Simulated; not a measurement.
# CaSiB3: one candidate structure, part 3 of 3

Aim: relax CaSiB3 from this start, ilmenite type (R-3, No. 148), and see where it ends.

DFT PBE, scalar-relativistic, plane waves, PAW. Earlier steps stand in the parts before.

**4. The relaxation**

File input.yaml:

```yaml
crystal:
  lattice:
    - [2.5791606333, 1.4890790859, 5.2442357123]
    - [-2.5791606333, 1.4890790859, 5.2442357123]
    - [0.0, -2.9781581718, 5.2442357123]
  atoms:
    - { symbol: Ca, position: [0.6189785316, 0.6189785316, 0.6189785316] }
    - { symbol: Ca, position: [0.3810214684, 0.3810214684, 0.3810214684] }
    - { symbol: Si, position: [0.9126768614, 0.9126768614, 0.9126768614] }
    - { symbol: Si, position: [0.0873231386, 0.0873231386, 0.0873231386] }
    - { symbol: B, position: [0.895748032, 0.895748032, 0.5577754914] }
    - { symbol: B, position: [0.895748032, 0.5577754914, 0.895748032] }
    - { symbol: B, position: [0.5577754914, 0.895748032, 0.895748032] }
    - { symbol: B, position: [0.104251968, 0.104251968, 0.4422245086] }
    - { symbol: B, position: [0.104251968, 0.4422245086, 0.104251968] }
    - { symbol: B, position: [0.4422245086, 0.104251968, 0.104251968] }
basis:
  ecutwfc: 420
kpoints:
  mp_grid: { grid: [12, 12, 12] }
hamiltonian:
  xc: pbe
scf:
  occupations: { method: gaussian, width: 0.1 }
output:
  forces: true
  stress: true
  eigenvalues: true
  write_density: true
  write_potential: true
  elf: true
  volumetric_format: npy
relax:
  adjacent_minimum: "off"
  f_tol: 0.01
  max_steps: 80
  cell: { stress_tol: 0.05 }
```

Run with:

```sh
dft run input.yaml --threads 1 --pin off --max-ram 2560MiB --backend cpu --events-out ev --progress --plain --runs-dir out
```

Output:

```text
Warning: RAYON_NUM_THREADS=1 ignored (pool sized by the plan → 1); use --threads N
[... 10 set-up lines as earlier in the session ...]
Crystal: 10 atoms, lattice volume = 120.845 Å³
Basis set: ecut = 420 eV, 2351 PW (Γ), exchange–correlation on 90×90×90 points (8 copies of the dense FFT grid, shifted against one another)
Bands: 33, of which v1, the nominal top of the filled ones, is band 23 counted from 1 (22 counted from 0)
Symmetry: 12 space group operations
Space group: R-3m (ITA 166), of the structure as read, at distance tolerance 4.9e-5 Å
k-points: 189 of 1728
[... 10 set-up lines as earlier in the session ...]
SCF iter   1: F=—  HF=-5841.457207 eV  |F-HF|=—  |Δ(HF+E_count)|=         —  Δρ=4.87e-3  dr2=3.52e-2  ethr=1.77e-3  ⟨swp⟩=8.9  Hψ=34811  notcnv=0  defer=75
preconditioner: auto → Kerker (q_TF=auto, 2.323 Å⁻¹)  [metal: Δε(μ)=0.023 eV  Ē_g=8.663 eV  σ=0.100 eV  W_gap=0.13  n_scr=20 (ndim 8)  ℏωp=18.5 eV  f_vac=0.000  D(μ)=1.56/eV (n_scr^D=8)]
SCF iter   2: F=—  HF=-5841.453580 eV  |F-HF|=—  |Δ(HF+E_count)|=   3.63e-3  Δρ=2.82e-3  dr2=1.18e-2  ethr=7.64e-5  ⟨swp⟩=1.5  Hψ=7866  notcnv=0  defer=82
SCF iter   3: F=—  HF=-5841.451914 eV  |F-HF|=—  |Δ(HF+E_count)|=   1.67e-3  Δρ=3.25e-4  dr2=1.21e-4  ethr=2.56e-5  ⟨swp⟩=2.0  Hψ=7785  notcnv=0  defer=82
SCF iter   4: F=—  HF=-5841.451918 eV  |F-HF|=—  |Δ(HF+E_count)|=   4.24e-6  Δρ=8.83e-5  dr2=1.09e-5  ethr=2.63e-7  ⟨swp⟩=2.3  Hψ=8577  notcnv=0  defer=82
SCF iter   5: F=—  HF=-5841.451899 eV  |F-HF|=—  |Δ(HF+E_count)|=   1.90e-5  Δρ=1.99e-5  dr2=8.67e-7  ethr=2.38e-8  ⟨swp⟩=2.2  Hψ=7621  notcnv=0  defer=82
SCF iter   6: F=—  HF=-5841.451899 eV  |F-HF|=—  |Δ(HF+E_count)|=   1.50e-7  Δρ=6.65e-6  dr2=1.57e-7  ethr=2.17e-10  ⟨swp⟩=14.6  Hψ=46064  notcnv=0
SCF iter   7: F=-5841.451899 eV  HF=-5841.451899 eV  |F-HF|=4.55e-9  |Δ(HF+E_count)|=   8.51e-9  Δρ=2.10e-6  dr2=1.60e-8  ethr=2.17e-10  ⟨swp⟩=7.9  Hψ=31933  notcnv=0
SCF 1 converged in 7 iterations: F = -5841.451899 eV  dr2 = 1.60e-8
relax step   1: F+E_penalty+E_count = -5841.45189898 eV  Δ(F+E_penalty+E_count) = +0.000e0 eV  max|allowed force component| = 3.932e-2 eV/Å  Δτ_max = 0.0000 Å  P = +0.082 GPa  Ω = 120.845 Å³  (7 SCF iters, dr2 threshold 1.00e-7 eV, accepted)
Crystal: 10 atoms, lattice volume = 120.862 Å³
[... 2 set-up lines as earlier in the session ...]
iter 1 solved again at ethr=9.90e-7 eV; its pass at ethr=3.10e-3 eV (dr2=4.56e-4 eV) is discarded
SCF iter   1: F=—  HF=-5841.452119 eV  |F-HF|=—  |Δ(HF+E_count)|=         —  Δρ=4.08e-4  dr2=4.94e-4  ethr=9.90e-7  ⟨swp⟩=2.3  Hψ=30260  notcnv=0
preconditioner: auto → Kerker (q_TF=auto, 2.323 Å⁻¹)  [metal: Δε(μ)=0.006 eV  Ē_g=8.684 eV  σ=0.100 eV  W_gap=0.03  n_scr=20 (ndim 8)  ℏωp=18.5 eV  f_vac=0.000  D(μ)=1.56/eV (n_scr^D=8)]
SCF iter   2: F=—  HF=-5841.452033 eV  |F-HF|=—  |Δ(HF+E_count)|=   8.59e-5  Δρ=2.39e-4  dr2=1.88e-4  ethr=9.90e-7  ⟨swp⟩=1.2  Hψ=6437  notcnv=0
SCF iter   3: F=—  HF=-5841.451971 eV  |F-HF|=—  |Δ(HF+E_count)|=   6.23e-5  Δρ=4.72e-5  dr2=1.01e-5  ethr=4.08e-7  ⟨swp⟩=2.4  Hψ=8874  notcnv=0
SCF iter   4: F=—  HF=-5841.451948 eV  |F-HF|=—  |Δ(HF+E_count)|=   2.33e-5  Δρ=2.21e-5  dr2=9.16e-7  ethr=2.21e-8  ⟨swp⟩=2.1  Hψ=9427  notcnv=0
SCF iter   5: F=-5841.451948 eV  HF=-5841.451948 eV  |F-HF|=5.12e-8  |Δ(HF+E_count)|=   1.88e-7  Δρ=5.42e-6  dr2=5.49e-8  ethr=2.10e-10  ⟨swp⟩=8.1  Hψ=42416  notcnv=0
SCF 2 converged in 5 iterations: F = -5841.451948 eV  dr2 = 5.49e-8
relax step   2: F+E_penalty+E_count = -5841.45194802 eV  Δ(F+E_penalty+E_count) = -4.904e-5 eV  max|allowed force component| = 3.680e-2 eV/Å  Δτ_max = 0.0065 Å  P = +0.053 GPa  Ω = 120.862 Å³  energy of the carried Pulay correction = -1.412e-5 eV  (5 SCF iters, dr2 threshold 9.66e-8 eV, accepted)
Crystal: 10 atoms, lattice volume = 120.987 Å³
iter 1 solved again at ethr=3.34e-7 eV; its pass at ethr=3.10e-3 eV (dr2=1.54e-4 eV) is discarded
SCF iter   1: F=—  HF=-5841.452110 eV  |F-HF|=—  |Δ(HF+E_count)|=         —  Δρ=2.82e-4  dr2=1.70e-4  ethr=3.34e-7  ⟨swp⟩=3.0  Hψ=32462  notcnv=0
preconditioner: auto → Kerker (q_TF=auto, 2.322 Å⁻¹)  [metal: Δε(μ)=0.003 eV  Ē_g=8.673 eV  σ=0.100 eV  W_gap=0.02  n_scr=20 (ndim 8)  ℏωp=18.5 eV  f_vac=0.000  D(μ)=1.56/eV (n_scr^D=8)]
SCF iter   2: F=—  HF=-5841.452084 eV  |F-HF|=—  |Δ(HF+E_count)|=   2.66e-5  Δρ=1.54e-4  dr2=4.89e-5  ethr=3.34e-7  ⟨swp⟩=1.2  Hψ=6766  notcnv=0
SCF iter   3: F=—  HF=-5841.452048 eV  |F-HF|=—  |Δ(HF+E_count)|=   3.53e-5  Δρ=2.82e-5  dr2=2.91e-6  ethr=1.06e-7  ⟨swp⟩=2.4  Hψ=8070  notcnv=0
SCF iter   4: F=—  HF=-5841.452048 eV  |F-HF|=—  |Δ(HF+E_count)|=   6.90e-7  Δρ=9.56e-6  dr2=1.90e-7  ethr=6.33e-9  ⟨swp⟩=2.1  Hψ=8294  notcnv=0
SCF iter   5: F=-5841.452048 eV  HF=-5841.452048 eV  |F-HF|=2.42e-9  |Δ(HF+E_count)|=   2.49e-8  Δρ=2.21e-6  dr2=7.54e-9  ethr=1.84e-10  ⟨swp⟩=9.9  Hψ=38300  notcnv=0
SCF 3 converged in 5 iterations: F = -5841.452048 eV  dr2 = 7.54e-9
relax step   3: F+E_penalty+E_count = -5841.45204752 eV  Δ(F+E_penalty+E_count) = -9.949e-5 eV  max|allowed force component| = 6.606e-3 eV/Å  Δτ_max = 0.0036 Å  P = -0.078 GPa  Ω = 120.987 Å³  energy of the carried Pulay correction = -1.219e-4 eV  (5 SCF iters, dr2 threshold 8.46e-8 eV, accepted)
Crystal: 10 atoms, lattice volume = 120.914 Å³
iter 1 solved again at ethr=2.18e-8 eV; its pass at ethr=3.10e-3 eV (dr2=1.00e-5 eV) is discarded
SCF iter   1: F=—  HF=-5841.452185 eV  |F-HF|=—  |Δ(HF+E_count)|=         —  Δρ=7.57e-5  dr2=1.05e-5  ethr=2.18e-8  ⟨swp⟩=2.5  Hψ=31351  notcnv=0
preconditioner: auto → Kerker (q_TF=auto, 2.322 Å⁻¹)  [metal: Δε(μ)=0.007 eV  Ē_g=8.677 eV  σ=0.100 eV  W_gap=0.04  n_scr=20 (ndim 8)  ℏωp=18.5 eV  f_vac=0.000  D(μ)=1.56/eV (n_scr^D=8)]
SCF iter   2: F=—  HF=-5841.452175 eV  |F-HF|=—  |Δ(HF+E_count)|=   9.93e-6  Δρ=4.32e-5  dr2=3.64e-6  ethr=2.18e-8  ⟨swp⟩=1.0  Hψ=6237  notcnv=0
SCF iter   3: F=—  HF=-5841.452174 eV  |F-HF|=—  |Δ(HF+E_count)|=   1.12e-6  Δρ=7.60e-6  dr2=1.92e-7  ethr=7.91e-9  ⟨swp⟩=2.0  Hψ=8054  notcnv=0
SCF iter   4: F=-5841.452174 eV  HF=-5841.452174 eV  |F-HF|=1.02e-8  |Δ(HF+E_count)|=   3.96e-8  Δρ=2.76e-6  dr2=2.53e-8  ethr=1.66e-10  ⟨swp⟩=9.4  Hψ=36912  notcnv=0
SCF 4 converged in 4 iterations: F = -5841.452174 eV  dr2 = 2.53e-8
relax step   4: F+E_penalty+E_count = -5841.45217357 eV  Δ(F+E_penalty+E_count) = -1.261e-4 eV  max|allowed force component| = 5.391e-3 eV/Å  Δτ_max = 0.0010 Å  P = -0.032 GPa  Ω = 120.914 Å³  energy of the carried Pulay correction = -5.888e-5 eV  (4 SCF iters, dr2 threshold 7.64e-8 eV, accepted)
Crystal: 10 atoms, lattice volume = 120.851 Å³
iter 1 solved again at ethr=3.24e-8 eV; its pass at ethr=3.10e-3 eV (dr2=1.49e-5 eV) is discarded
SCF iter   1: F=—  HF=-5841.452285 eV  |F-HF|=—  |Δ(HF+E_count)|=         —  Δρ=1.08e-4  dr2=1.69e-5  ethr=3.24e-8  ⟨swp⟩=2.9  Hψ=30835  notcnv=0
preconditioner: auto → Kerker (q_TF=auto, 2.323 Å⁻¹)  [metal: Δε(μ)=0.005 eV  Ē_g=8.679 eV  σ=0.100 eV  W_gap=0.03  n_scr=20 (ndim 8)  ℏωp=18.5 eV  f_vac=0.000  D(μ)=1.56/eV (n_scr^D=8)]
SCF iter   2: F=—  HF=-5841.452275 eV  |F-HF|=—  |Δ(HF+E_count)|=   9.85e-6  Δρ=5.94e-5  dr2=4.86e-6  ethr=3.24e-8  ⟨swp⟩=1.2  Hψ=6701  notcnv=0
SCF iter   3: F=—  HF=-5841.452255 eV  |F-HF|=—  |Δ(HF+E_count)|=   1.94e-5  Δρ=7.08e-6  dr2=9.32e-8  ethr=1.06e-8  ⟨swp⟩=2.0  Hψ=8318  notcnv=0
SCF iter   4: F=-5841.452255 eV  HF=-5841.452255 eV  |F-HF|=1.40e-9  |Δ(HF+E_count)|=   2.18e-8  Δρ=2.13e-6  dr2=1.03e-8  ethr=2.82e-11  ⟨swp⟩=9.3  Hψ=36500  notcnv=0
SCF 5 converged in 4 iterations: F = -5841.452255 eV  dr2 = 1.03e-8
relax step   5: F+E_penalty+E_count = -5841.45225544 eV  Δ(F+E_penalty+E_count) = -8.187e-5 eV  max|allowed force component| = 6.859e-4 eV/Å  Δτ_max = 0.0016 Å  P = +0.012 GPa  Ω = 120.851 Å³  energy of the carried Pulay correction = -5.260e-6 eV  (4 SCF iters, dr2 threshold 1.30e-8 eV, accepted)
[... 1 set-up line as earlier in the session ...]
iter 1 solved again at ethr=1.85e-7 eV; its pass at ethr=3.10e-3 eV (dr2=8.52e-5 eV) is discarded
SCF iter   1: F=—  HF=-5841.452290 eV  |F-HF|=—  |Δ(HF+E_count)|=         —  Δρ=2.26e-6  dr2=1.09e-8  ethr=1.85e-7  ⟨swp⟩=3.3  Hψ=50341  notcnv=0
eigensolver tolerance schedule: the retry pair's looser diagonalisation over-reported the residual by 7781.31 of it (diagonalisation noise at 0.87 of the residual, at the tolerance the schedule requests for it); recorded, not acted on — ethr = c·dr2/N_el stays at c = 1.0e-1
preconditioner: auto → Kerker (q_TF=auto, 2.323 Å⁻¹)  [metal: Δε(μ)=0.004 eV  Ē_g=8.678 eV  σ=0.100 eV  W_gap=0.02  n_scr=20 (ndim 8)  ℏωp=18.5 eV  f_vac=0.000  D(μ)=1.56/eV (n_scr^D=8)]
SCF iter   2: F=—  HF=-5841.452266 eV  |F-HF|=—  |Δ(HF+E_count)|=   2.43e-5  Δρ=1.48e-6  dr2=5.80e-9  ethr=2.38e-11  ⟨swp⟩=3.3  Hψ=12692  notcnv=0
SCF iter   3: F=—  HF=-5841.452266 eV  |F-HF|=—  |Δ(HF+E_count)|=  7.41e-10  Δρ=5.09e-7  dr2=7.20e-10  ethr=1.26e-11  ⟨swp⟩=2.2  Hψ=8643  notcnv=0
SCF iter   4: F=—  HF=-5841.452266 eV  |F-HF|=—  |Δ(HF+E_count)|=  7.19e-11  Δρ=3.04e-7  dr2=1.85e-10  ethr=1.57e-12  ⟨swp⟩=2.4  Hψ=8569  notcnv=0
SCF iter   5: F=-5841.452266 eV  HF=-5841.452266 eV  |F-HF|=1.82e-12  |Δ(HF+E_count)|=  1.64e-11  Δρ=5.67e-8  dr2=5.44e-12  ethr=1.00e-12  ⟨swp⟩=8.0  Hψ=31189  notcnv=0
SCF 6 converged in 5 iterations: F = -5841.452266 eV  dr2 = 5.44e-12
relax step   6: F+E_penalty+E_count = -5841.45226598 eV  Δ(F+E_penalty+E_count) = -1.054e-5 eV  max|allowed force component| = 6.841e-4 eV/Å  Δτ_max = 0.0000 Å  P = +0.012 GPa  Ω = 120.851 Å³  stress off target by 2.31e-2 GPa  SCF on the basis re-selected at this cell (its energy is not comparable with the rows above)  (5 SCF iters)
basis re-selected at this cell: Δ(F+E_penalty+E_count) = -1.054e-5 eV, ΔP = +0.000 GPa vs the last step (what re-selecting the basis moved, of the pressure what is left beyond the Pulay correction that the steps carried, after the strain that the cell walked since its last selection, with what the two solves' SCF thresholds leave and, on support functions, any second-order correction that the steps lacked; it is no measure of the basis error at this ecutwfc). This SCF's stress stands 2.31e-2 GPa from its target on what of the cell is left free (relax.cell.stress_tol is 5.00e-2 GPa) and its largest allowed force component is 6.84e-4 eV/Å (relax.f_tol is 1.00e-2 eV/Å): within both
SCF converged after 5 iterations
Free energy (F): -5841.452266 eV
Harris-Foulkes:  -5841.452266 eV  (|F-HF|=1.82e-12)
Internal energy: -5841.444444 eV  (E = F + TS)
E sigma→0 (E₀):  -5841.448355 eV
Entropy (-TS):   -0.007822 eV (-0.782 meV/atom)
Fermi energy:    9.837514 eV
--- Per-component energies (eV) ---
  E_band       = -146.147000
  E_kinetic    = 940.697118
  E_local      = -1521.970828  (includes V_loc(G=0)·N_el)
  E_nonlocal   = 244.840529
  E_hartree    = 505.710214
  E_xc         = -582.354463
  E_vxc        = -671.209559  (∫ρ·V_xc dr)
  E_paw        = -3213.678529  (= ΣΔE_a)
  E_vpaw       = -149.924658  (= ΣTr[D̂ρ^β])
  E_aug_tail   = -0.000019  (compensation charges beyond the density's cutoff)
  E_ewald      = -2214.688466
  E_smearing   = -0.007822  (= −TS)
  E_closure    = -0.000000  (closes the sum)
  Σ components = -5841.452266   (vs F -5841.452266, Δ=0.00e0)
--- Forces (eV/Å), atoms counted from 1 ---
  atom   1  Ca    -0.00000000     0.00000000    -0.00056865
  atom   2  Ca     0.00000000    -0.00000000     0.00056865
  atom   3  Si     0.00000000     0.00000000     0.00068410
  atom   4  Si    -0.00000000    -0.00000000    -0.00068410
  atom   5  B      0.00000000     0.00050932     0.00050576
  atom   6  B      0.00044109    -0.00025466     0.00050576
  atom   7  B     -0.00044109    -0.00025466     0.00050576
  atom   8  B     -0.00000000    -0.00050932    -0.00050576
  atom   9  B     -0.00044109     0.00025466    -0.00050576
  atom  10  B      0.00044109     0.00025466    -0.00050576
  max |Σ_I F_I| component: 1.14e-17 eV/Å
--- Stress (GPa, compression-positive) ---
        0.023141       0.000000       0.000000
        0.000000       0.023141      -0.000000
        0.000000      -0.000000      -0.010744
  P = ⅓ Tr σ = 0.0118 GPa (0.118 kbar)
--- Band table (eV; the first three rows and the last of 189) ---
  k-point 0: bands = ["-30.9399", "-30.8809", "-12.0995", "-12.0723", "-12.0723", "-11.9998", "-11.9039", "-11.9039", "-4.3614", "-0.9197", "0.7082", "1.7312", "1.7312", "2.1579", "3.6749", "4.6715", "4.6715", "5.1880", "5.1880", "8.6175", "8.6175", "9.3253", "9.8947", "9.8947", "11.0274", "12.8326", "13.4583", "13.4583", "14.1904", "14.1904", "14.2069", "14.3535", "14.5522"]
  k-point 1: bands = ["-30.9390", "-30.8818", "-12.1013", "-12.0791", "-12.0745", "-11.9931", "-11.9041", "-11.9022", "-4.3243", "-1.0332", "0.6994", "1.6995", "1.8498", "2.1374", "3.6296", "4.7003", "4.7080", "5.2611", "5.2910", "8.5302", "8.6412", "9.3682", "9.6352", "9.9277", "11.3437", "12.7182", "13.3961", "13.4003", "14.0061", "14.0694", "14.0823", "14.1157", "14.4968"]
  k-point 2: bands = ["-30.9365", "-30.8842", "-12.1065", "-12.0938", "-12.0803", "-11.9790", "-11.9042", "-11.8976", "-4.2156", "-1.3233", "0.7069", "1.6187", "1.9944", "2.1618", "3.6216", "4.7470", "4.7535", "5.4963", "5.5836", "8.2916", "8.6966", "8.9312", "9.7911", "10.0257", "11.7950", "12.5606", "13.0174", "13.1453", "13.3505", "13.7563", "13.8998", "14.0258", "14.5081"]
  k-point 188: bands = ["-30.9355", "-30.8854", "-12.0816", "-12.0816", "-12.0708", "-12.0380", "-11.8948", "-11.8948", "-4.0760", "-1.0603", "-0.6708", "1.5866", "1.5866", "3.3238", "5.0951", "5.0951", "5.6039", "5.6380", "5.6380", "7.1293", "8.2733", "8.2733", "8.6550", "8.6550", "11.2377", "11.8921", "12.5811", "12.5811", "13.6186", "13.7625", "14.6950", "14.6950", "15.0187"]
--- Relaxed structure (5 steps of the walk, 5 accepted, 1 SCFs on fresh bases) ---
  F+E_penalty+E_count = -5841.45226598 eV   max|allowed force component| = 6.841e-4 eV/Å   (the final SCF, on the basis selected at the relaxed cell)
  cell:  # Å, volume = 120.8514 Å³
    - [2.579280737316844, 1.4891484280054963, 5.244013137520397]
    - [-2.579280737316844, 1.4891484280054963, 5.244013137520397]
    - [-6.408435391242409e-33, -2.9782968560109926, 5.244013137520397]
  atoms:
    - { symbol: Ca, position: [0.6187880662748578, 0.6187880662748578, 0.6187880662748578] }
    - { symbol: Ca, position: [0.38121193372514206, 0.38121193372514206, 0.38121193372514206] }
    - { symbol: Si, position: [0.9131307581695973, 0.9131307581695973, 0.9131307581695973] }
    - { symbol: Si, position: [0.08686924183040255, 0.08686924183040255, 0.08686924183040255] }
    - { symbol: B, position: [0.8958062438148258, 0.8958062438148258, 0.5579210318048029] }
    - { symbol: B, position: [0.895806243814826, 0.5579210318048029, 0.8958062438148259] }
    - { symbol: B, position: [0.5579210318048029, 0.895806243814826, 0.8958062438148259] }
    - { symbol: B, position: [0.10419375618517397, 0.10419375618517397, 0.442078968195197] }
    - { symbol: B, position: [0.10419375618517393, 0.442078968195197, 0.10419375618517394] }
    - { symbol: B, position: [0.442078968195197, 0.10419375618517393, 0.10419375618517394] }
```

Run time: 4.5 min. Hardware: 1 thread of Arm Neoverse V1, shared host; peak memory 0.82 GiB.

Relaxation path:

```csv
step,E - E(step 1) (eV/cell),largest force component (eV/Å),pressure (GPa),volume (Å³)
1,0.0000,0.0393,0.08,120.85
2,0.0000,0.0368,0.05,120.86
3,-0.0001,0.0066,-0.08,120.99
4,-0.0003,0.0054,-0.03,120.91
5,-0.0004,0.0007,0.01,120.85
6,-0.0004,0.0007,0.01,120.85
```

Step 1 is the start. Step 6 repeats the geometry before it on a plane-wave basis chosen anew for that cell, so its energy need not be comparable with the rows above.

Lengths and angles in the start's conventional setting:

|  | before | after | change |
| --- | --- | --- | --- |
| a (Å) | 5.158 | 5.159 | 0.0 % |
| b (Å) | 5.158 | 5.159 | 0.0 % |
| c (Å) | 15.733 | 15.732 | 0.0 % |
| volume (Å³/atom) | 12.08 | 12.09 | 0.0 % |
| shortest distance (Å) | 1.743 | 1.743 | 0.0 % |
| space group (0.01 Å) | R-3m | R-3m | same |

Forces and stress were held to the start's 12 operations: a distortion of lower symmetry was not tested.

The maps below are laid out on this run's own conventional cell (a, b, c = 5.159, 5.159, 15.732 Å).

Density in a lattice plane of the grid's cell (edges 5.16 and 15.73 Å, at 0.000 of the third edge), which holds Ca and Si.

Ten even steps from '0' (0.02 e/Å³) to '9' (5.88 e/Å³):
```
00000000
00000000
00000000
11000001
00000000
00000000
61000001
93000003
00001000
00001000
00001000
93000003
61000001
00000000
00000000
11000001
00000000
00000000
00000000
00000000
```
Columns run along the first of these edges and rows up along the second, over one cell in 8 and 20 even steps from the bottom left corner. Atoms in the plane (fractional): Ca at (1.00, 0.62), Ca at (1.00, 0.38), Si at (1.00, 0.91), Si at (1.00, 0.09).

ELF in the same plane.

Ten even steps from ' ' (0.01) to '@' (0.86):
```
==####--::--####
::++%%##%%##%%++
==++++======++++
##****==..==****
**##%%++::++%%##
  ..--::  ::--..
@@%%  ::::::  %%
@@@@..##@@##..@@
--  --##++##--  
    ..**@@**..  
--  --##++##--  
@@@@..##@@##..@@
@@%%  ::::::  %%
  ..--::  ::--..
**##%%++::++%%##
##****==..==****
==++++======++++
::++%%##%%##%%++
==####--::--####
**==::      ::==
```
Columns run along the first of these edges and rows up along the second, over one cell in 8 and 20 even steps from the bottom left corner. Atoms in the plane (fractional): Ca at (1.00, 0.62), Ca at (1.00, 0.38), Si at (1.00, 0.91), Si at (1.00, 0.09).

Both are smooth fields of the valence electrons: close to the nuclei they are not physical.

Outside the cores ELF peaks at 0.90 between the atoms, 1.0 Å from B; 0.90 on the Si–B line, 1.0 Å from Si; 0.89 on the B–B line, 0.9 Å from B.

**5. Changed: occupations.method tetrahedron_uncorrected, width left out**

File input.yaml:

```yaml
crystal:
  lattice:
    - [2.5792807373, 1.489148428, 5.2440131375]
    - [-2.5792807373, 1.489148428, 5.2440131375]
    - [0.0, -2.978296856, 5.2440131375]
  atoms:
    - { symbol: Ca, position: [0.6187880663, 0.6187880663, 0.6187880663] }
    - { symbol: Ca, position: [0.3812119337, 0.3812119337, 0.3812119337] }
    - { symbol: Si, position: [0.9131307582, 0.9131307582, 0.9131307582] }
    - { symbol: Si, position: [0.0868692418, 0.0868692418, 0.0868692418] }
    - { symbol: B, position: [0.8958062438, 0.8958062438, 0.5579210318] }
    - { symbol: B, position: [0.8958062438, 0.5579210318, 0.8958062438] }
    - { symbol: B, position: [0.5579210318, 0.8958062438, 0.8958062438] }
    - { symbol: B, position: [0.1041937562, 0.1041937562, 0.4420789682] }
    - { symbol: B, position: [0.1041937562, 0.4420789682, 0.1041937562] }
    - { symbol: B, position: [0.4420789682, 0.1041937562, 0.1041937562] }
basis:
  ecutwfc: 420
kpoints:
  mp_grid: { grid: [12, 12, 12] }
hamiltonian:
  xc: pbe
scf:
  occupations: { method: tetrahedron_uncorrected }
output:
  forces: true
  eigenvalues: true
  stress: true
```

Run with:

```sh
dft run input.yaml --threads 1 --pin off --max-ram 2560MiB --backend cpu --events-out ev --progress --plain --runs-dir out
```

Output, shortened:

```text
Warning: RAYON_NUM_THREADS=1 ignored (pool sized by the plan → 1); use --threads N
[...]
[... 5 set-up lines as earlier in the session ...]
[...]
Crystal: 10 atoms, lattice volume = 120.851 Å³
[...]
  atom   5  B      0.00000000     0.00637993    -0.00232304
  atom   6  B      0.00552518    -0.00318996    -0.00232304
  atom   7  B     -0.00552518    -0.00318996    -0.00232304
  atom   8  B      0.00000000    -0.00637993     0.00232304
[...]
--- Stress (GPa, compression-positive) ---
        0.020137       0.000000       0.000000
        0.000000       0.020137       0.000000
        0.000000       0.000000       0.037283
  P = ⅓ Tr σ = 0.0259 GPa (0.259 kbar)
--- Band table (eV; the first three rows and the last of 189) ---
[...]
```

Run time: 41 s. Hardware: 1 thread of Arm Neoverse V1, shared host; peak memory 0.76 GiB.

```
    run     ending        energy change  pressure (GPa)  gap (eV)  force (eV/Å)  cycles     time
 step 4  converged                    0             0.0      0.00          0.00       -  4.5 min
variant  converged  +1.7 meV/atom (σ→0)             0.0      0.00          0.01       7     41 s
```

Changing the smearing moves the energy by +1.7 meV/atom (σ→0 values).

**6. Results**

This closing draws on all 3 parts. Changes of volume or cell count from the first structure of part 1.

Formation energies count from the elements, computed with the same settings in runs not shown here.

| quantity | value |
| --- | --- |
| cell (conventional) | a = 5.159 Å, b = 5.159 Å, c = 15.732 Å, α = 90.00°, β = 90.00°, γ = 120.00° |
| space group | R-3m (No. 166) |
| volume | 12.09 Å³/atom |
| gap on the mesh | none (metal) |
| formation energy from the elements | -0.062 eV/atom |

What this shows: The structure ended in another space group than at the start: R-3 to R-3m. With -0.06 eV/atom it lies under the elements, which doesn't yet make it stable against other compounds of them.
